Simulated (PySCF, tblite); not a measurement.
# C4H14OSeSi2: geometry, infrared bands and NMR shifts, part 2 of 2

tblite 0.8.0 and PySCF 2.14.0. Atoms count from 0. Earlier steps stand in the parts before.

## 3. Vibrational analysis with GFN2-xTB

The job: settings as JSON, then the geometry in Å.

```
{"job": {"kind": "ir", "xc": "GFN2-xTB", "basis": "xTB"}, "charge": 0, "multiplicity": 1}
C     -0.856469    -1.734742    -0.870998
C     -0.495203    -0.386545    -0.250234
O     -0.350979    -0.533982     1.170567
C     -1.567103     0.668428    -0.523412
Si    -1.552167     1.971818     0.871028
C      0.890126     0.058111    -0.708941
Si     2.103758    -0.552111     0.621374
Se     4.226588    -0.375032    -0.294844
H     -1.789616    -2.111715    -0.451442
H     -0.983780    -1.631713    -1.945776
H     -0.070031    -2.461215    -0.678310
H     -1.086712    -1.047485     1.522823
H     -1.401816     1.115672    -1.502673
H     -2.551384     0.195581    -0.562326
H     -2.228129     1.430164     2.051992
H     -0.187317     2.374564     1.194195
H     -2.308102     3.129264     0.381969
H      1.115749    -0.331338    -1.700636
H      0.936261     1.145090    -0.769673
H      2.031832    -1.984050     0.895148
H      2.117662     0.276391     1.819926
H      3.996423     0.804229    -1.072174
```

Standard output:

```text
mode    cm-1     km/mol
  1      35.7      2.06
  2      68.2      9.79
  3      73.7      3.71
  4      91.9      5.45
  5     107.4      7.92
  6     140.5      5.99
  7     155.4      8.59
  8     191.5     18.19
  9     238.0      0.92
 10     302.6     28.18
 11     312.0      1.12
 12     343.2     56.72
 13     371.5    148.49
 14     404.6     36.28
 15     431.8     40.95
 16     467.4     21.17
 17     485.1     18.50
 18     535.0     47.09
 19     550.9     19.56
 20     584.1     43.71
 21     654.0     16.32
 22     722.2    206.31
 23     749.5     73.94
 24     754.0    308.49
 25     764.0     73.75
 26     778.1     43.15
 27     780.3     86.09
 28     795.0    121.45
 29     804.2    275.21
 30     813.2    283.80
 31     834.7     42.59
 32     957.6     13.76
 33     978.4      4.16
 34    1026.4     22.71
 35    1060.8     50.79
 36    1119.4     28.56
 37    1142.1     65.27
 38    1195.9     19.11
 39    1245.8      7.58
 40    1267.0     72.51
 41    1311.0     66.79
 42    1405.4     10.56
 43    1462.1      3.36
 44    1487.9      0.92
 45    1495.8      0.83
 46    1497.3      0.56
 47    2104.6    360.47
 48    2243.3    428.57
 49    2253.6    244.31
 50    2276.4    243.02
 51    2296.4    230.73
 52    2303.3    283.38
 53    2957.0     52.08
 54    2986.0     30.40
 55    2998.5      7.34
 56    3001.5     27.25
 57    3002.6     59.78
 58    3033.1     33.12
 59    3042.0     16.61
 60    3518.0     12.80
```

The strongest bands and the atoms that carry them (share of the mass-weighted mode):

| cm⁻¹ | km/mol | atoms |
| --- | --- | --- |
| 754 | 308.5 | H19 35 %, H20 27 %, C3 11 % |
| 804 | 275.2 | H16 20 %, H15 17 %, H14 14 %, C3 12 % |
| 813 | 283.8 | H16 31 %, H14 23 % |
| 2105 | 360.5 | H21 98 % |
| 2243 | 428.6 | H16 87 % |
| 2254 | 244.3 | H14 87 % |
| 2276 | 243.0 | H19 96 % |
| 2303 | 283.4 | H15 61 %, H20 35 % |

## 4. NMR shieldings: PBE0/pcSseg-1

The job, as its differences from that of step 3:

```diff
@@ -1,2 +1,2 @@
-{"job": {"kind": "ir", "xc": "GFN2-xTB", "basis": "xTB"}, "charge": 0, "multiplicity": 1}
+{"job": {"kind": "nmr", "xc": "PBE0", "basis": "pcSseg-1"}, "charge": 0, "multiplicity": 1}
 C     -0.856469    -1.734742    -0.870998
```

With the program's defaults for keys left out, this is: GIAO PBE0/pcSseg-1 NMR shielding, non-relativistic, gas phase.

Standard output:

```text
coarse grid: 80664 points
cycle   1  E = -3215.4215853186  dE = -3.843e-01  |g| = 9.244e-01  |ddm| = 4.173e+00
cycle   2  E = -3215.3660526941  dE =  5.553e-02  |g| = 9.452e-01  |ddm| = 1.380e+00
cycle   3  E = -3215.5157823677  dE = -1.497e-01  |g| = 2.385e-01  |ddm| = 1.013e+00
cycle   4  E = -3215.5250203431  dE = -9.238e-03  |g| = 5.251e-02  |ddm| = 2.239e-01
cycle   5  E = -3215.5255813675  dE = -5.610e-04  |g| = 1.436e-02  |ddm| = 5.753e-02
cycle   6  E = -3215.5256264059  dE = -4.504e-05  |g| = 2.437e-03  |ddm| = 1.473e-02
cycle   7  E = -3215.5256276281  dE = -1.222e-06  |g| = 1.102e-03  |ddm| = 3.615e-03
final grid: 168176 points
cycle   8  E = -3215.5256856746  dE =  9.358e-08  |g| = 1.438e-03  |ddm| = 3.513e-03
cycle   9  E = -3215.5256852566  dE =  4.180e-07  |g| = 1.942e-03  |ddm| = 3.449e-03
cycle  10  E = -3215.5256861671  dE = -9.105e-07  |g| = 7.648e-05  |ddm| = 2.016e-03
cycle  11  E = -3215.5256861686  dE = -1.503e-09  |g| = 1.283e-05  |ddm| = 8.515e-05
cycle  12  E = -3215.5256861686  dE = -2.365e-11  |g| = 5.602e-06  |ddm| = 1.764e-05
converged SCF energy = -3215.5256861686

GIAO shielding tensors (ppm)
atom      isotropic    diamagn.    paramagn.     s11        s22        s33       span
  0 C      150.720     248.218     -97.498    126.353    142.667    183.140     56.787
  1 C      114.138     245.703    -131.564     92.725    100.657    149.032     56.307
  2 O      220.077     393.837    -173.761    186.273    215.458    258.499     72.226
  3 C      155.759     253.004     -97.245    134.450    138.113    194.715     60.265
  4 Si     431.241     879.561    -448.320    411.457    422.953    459.313     47.856
  5 C      149.958     255.335    -105.378    111.855    141.940    196.078     84.222
  6 Si     397.602     877.569    -479.968    374.185    392.006    426.615     52.430
  7 Se    2246.809    3000.625    -753.816   2037.505   2153.723   2549.200    511.695
  8 H       30.817      31.897      -1.080     27.133     28.539     36.780      9.647
  9 H       30.249      31.263      -1.014     27.069     27.507     36.171      9.102
 10 H       29.652      31.372      -1.719     24.877     29.666     34.414      9.537
 11 H       30.673      36.026      -5.353     24.059     26.542     41.417     17.358
 12 H       30.424      32.631      -2.207     26.249     28.816     36.208      9.960
 13 H       30.352      32.703      -2.351     25.829     29.761     35.465      9.636
 14 H       27.935      29.776      -1.841     24.123     26.375     33.307      9.184
 15 H       27.666      29.945      -2.279     23.289     28.377     31.332      8.043
 16 H       27.982      28.626      -0.644     24.554     25.189     34.203      9.649
 17 H       30.253      33.638      -3.385     25.649     30.486     34.625      8.975
 18 H       29.806      34.372      -4.567     25.265     31.532     32.620      7.354
 19 H       26.699      28.854      -2.155     21.744     27.299     31.053      9.309
 20 H       26.354      28.884      -2.529     20.409     27.447     31.207     10.798
 21 H       32.229      31.034       1.195     21.754     28.117     46.815     25.061
```

It took 78 s on 1 thread of Arm Neoverse V2, shared host; peak memory 1.1 GiB.

The references, computed at this level on geometries of the same kind, shield at (ppm): ¹H TMS 31.72, ¹³C TMS 186.9, ²⁹Si TMS 349.2, ¹⁷O H2O 336.1, ⁷⁷Se Me2Se 1758. Their shielding less the atom's gives the shift. The references are single molecules in the gas phase, so shifts against H2O, NH3, PH3, H3PO4 or CFCl3 are not on the usual liquid scales and can be off by tens of ppm. Atoms listed in one row are averaged.

| atoms | environment | σ (ppm) | δ (ppm) |
| --- | --- | --- | --- |
| C1 | fully substituted sp3 carbon bonded to O | 114.1 | 72.8 |
| C5 | sp3 CH2 bonded to Si | 150.0 | 37.0 |
| C0 | methyl carbon | 150.7 | 36.2 |
| C3 | sp3 CH2 bonded to Si | 155.8 | 31.2 |
| H20 | hydrogen on a silicon bonded to C, Se | 26.35 | 5.36 |
| H19 | hydrogen on a silicon bonded to C, Se | 26.70 | 5.02 |
| H14, H15, H16 | hydrogen on a silicon bonded to C | 27.86 | 3.86 |
| H18 | hydrogen on an sp3 CH2 bonded to Si | 29.81 | 1.91 |
| H8, H9, H10 | hydrogen on a methyl carbon | 30.24 | 1.48 |
| H17 | hydrogen on an sp3 CH2 bonded to Si | 30.25 | 1.46 |
| H13 | hydrogen on an sp3 CH2 bonded to Si | 30.35 | 1.37 |
| H12 | hydrogen on an sp3 CH2 bonded to Si | 30.42 | 1.29 |
| H11 | hydrogen on an alcohol oxygen | 30.67 | 1.04 |
| H21 | hydrogen on a selenium bonded to Si | 32.23 | -0.51 |
| O2 | alcohol oxygen | 220.1 | 116.0 |
| Si6 | silicon bonded to C, Se, 2 H | 397.6 | -48.4 |
| Si4 | silicon bonded to C, 3 H | 431.2 | -82.1 |
| Se7 | selenium bonded to Si, H | 2247 | -488 |

Charges from the same density, by scheme (e):

| atoms | Mulliken | IAO | Hirshfeld | ESP fit |
| --- | --- | --- | --- | --- |
| C0 | -0.14 | -0.43 | -0.12 | -0.63 |
| C1 | -0.22 | 0.24 | 0.09 | 0.69 |
| O2 | -0.45 | -0.53 | -0.15 | -0.58 |
| C3 | -0.42 | -0.55 | -0.17 | -0.43 |
| Si4 | 0.53 | 0.60 | 0.30 | 0.35 |
| C5 | -0.43 | -0.54 | -0.17 | -0.90 |
| Si6 | 0.71 | 0.67 | 0.28 | 0.35 |
| Se7 | -0.47 | -0.29 | -0.15 | -0.36 |

Mayer bond orders: C0–C1 1.03, C1–O2 0.87, C1–C3 0.98, C3–Si4 0.89, C1–C5 0.97, C5–Si6 0.88, Si6–Se7 0.89.

Orbitals, density, ELF and potential are computed afterwards from the orbital file.

Frontier orbitals at PBE0/pcSseg-1, with the share of their density that lies nearest to each atom:

```csv
orbital,energy (eV),lies on
HOMO,-6.38,Se7 78 %; H21 10 %
LUMO,0.34,H11 19 %; 4 H atoms about 6 % each
```

ELF in a plane through or near 5 of the atoms.

Values, 10 rows by 14 columns:
```
0.00 0.00 0.00 0.00 0.00 0.00 0.00 0.00 0.00 0.00 0.00 0.00 0.00 0.00
0.00 0.00 0.00 0.00 0.00 0.00 0.00 0.02 0.10 0.01 0.01 0.00 0.00 0.00
0.00 0.04 0.41 0.34 0.02 0.00 0.00 0.98 1.00 0.29 0.81 0.31 0.00 0.00
0.02 0.57 0.87 0.73 0.19 0.06 0.02 0.47 0.97 0.48 0.94 0.48 0.00 0.00
0.02 0.74 0.28 0.41 0.71 0.54 0.54 0.04 0.65 0.40 0.18 0.02 0.00 0.00
0.00 0.51 0.86 0.77 0.33 0.82 0.68 0.29 0.79 0.73 0.18 0.00 0.00 0.00
0.00 0.00 0.18 0.06 0.02 0.02 0.13 0.94 0.15 0.82 0.82 0.00 0.00 0.00
0.00 0.00 0.00 0.00 0.00 0.44 0.98 0.24 0.93 0.03 0.00 0.00 0.00 0.00
0.00 0.00 0.00 0.00 0.00 0.02 0.31 0.09 0.48 0.02 0.00 0.00 0.00 0.00
0.00 0.00 0.00 0.00 0.00 0.00 0.00 0.00 0.00 0.00 0.00 0.00 0.00 0.00
```
The map spans 13.5 Å across and 10.3 Å up, centred on the molecule. Atoms in the plane (x, y in Å): C0 (0.2, -2.1), C1 (0.3, -0.6), Si4 (2.2, 1.6), Se7 (-4.1, 0.9), H15 (1.0, 2.5).

log10 of the density (e/Å³) in the same plane.

Values, 10 rows by 14 columns:
```
-4.0 -4.0 -4.0 -4.0 -4.0 -4.0 -4.0 -4.0 -4.0 -4.0 -4.0 -4.0 -4.0 -4.0
-4.0 -4.0 -3.9 -3.8 -4.0 -4.0 -3.7 -2.8 -2.4 -2.7 -2.9 -3.4 -4.0 -4.0
-3.1 -2.6 -1.8 -1.8 -2.3 -2.8 -2.7 -1.3 -0.6 -1.0 -1.2 -2.1 -3.4 -4.0
-2.7 -1.6 -0.5 -0.4 -1.2 -1.6 -1.8 -1.2 -0.2  0.7 -0.4 -1.7 -3.1 -4.0
-2.7 -1.1  0.5  0.9 -0.4 -0.4 -0.4 -1.1 -0.4 -0.2 -1.1 -2.3 -3.5 -4.0
-3.1 -1.6 -0.6 -0.5 -0.8 -0.3  0.0  0.4  0.0 -0.2 -1.4 -2.9 -4.0 -4.0
-4.0 -2.9 -2.2 -2.0 -1.9 -1.6 -0.8  0.2 -0.7 -0.8 -1.6 -3.3 -4.0 -4.0
-4.0 -4.0 -4.0 -3.5 -2.9 -1.6  0.0  0.7 -0.3 -1.9 -3.0 -4.0 -4.0 -4.0
-4.0 -4.0 -4.0 -4.0 -3.9 -2.6 -1.6 -1.4 -1.5 -2.6 -4.0 -4.0 -4.0 -4.0
-4.0 -4.0 -4.0 -4.0 -4.0 -4.0 -3.3 -3.1 -3.2 -4.0 -4.0 -4.0 -4.0 -4.0
```
The map spans 13.5 Å across and 10.3 Å up, centred on the molecule. Atoms in the plane (x, y in Å): C0 (0.2, -2.1), C1 (0.3, -0.6), Si4 (2.2, 1.6), Se7 (-4.1, 0.9), H15 (1.0, 2.5).

On the surface of density 0.002 e/bohr³ the electrostatic potential runs from -1.18 V near Se7 to 2.23 V near H11.

## 5. Results

This closing draws on all 2 parts.

```
                                                              quantity                                                            value
                             strongest single infrared mode (GFN2-xTB)                                            2243 cm⁻¹, 429 km/mol
                                          zero-point energy (GFN2-xTB)                                                   101.5 kcal/mol
                                ¹³C shifts against TMS (PBE0/pcSseg-1)                                       72.8, 37.0, 36.2, 31.2 ppm
¹H shifts against TMS (PBE0/pcSseg-1, means over atoms taken as alike)  5.36, 5.02, 3.86, 1.91, 1.48, 1.46, 1.37, 1.29, 1.04, -0.51 ppm
                                ¹⁷O shifts against H2O (PBE0/pcSseg-1)                                                        116.0 ppm
                               ²⁹Si shifts against TMS (PBE0/pcSseg-1)                                                 -48.4, -82.1 ppm
                             ⁷⁷Se shifts against Me2Se (PBE0/pcSseg-1)                                                         -488 ppm
                                 surface potential, least and greatest                                               -1.18 V and 2.23 V
```

Over 272 steps the energy fell by 0.839 eV; of the close pairs, Se7–H21 changed most, 1.532 to 1.431 Å. All 60 modes are real, so the xTB geometry is a minimum. The strongest single mode, at 2243 cm⁻¹, moves mainly H16. GFN2-xTB is a fitted tight-binding method: band positions and strengths are rough. Its intensities can rank the bands wrongly. The most deshielded carbon is C1 (fully substituted sp3 carbon bonded to O), at 72.8 ppm: pulled downfield by the heteroatom. At PBE0/pcSseg-1: Shielding is most anisotropic at Se7 (span 512 ppm, paramagnetic term -754 ppm). Spin-orbit coupling is left out, which matters for shieldings and couplings at and beside the heavy atoms.
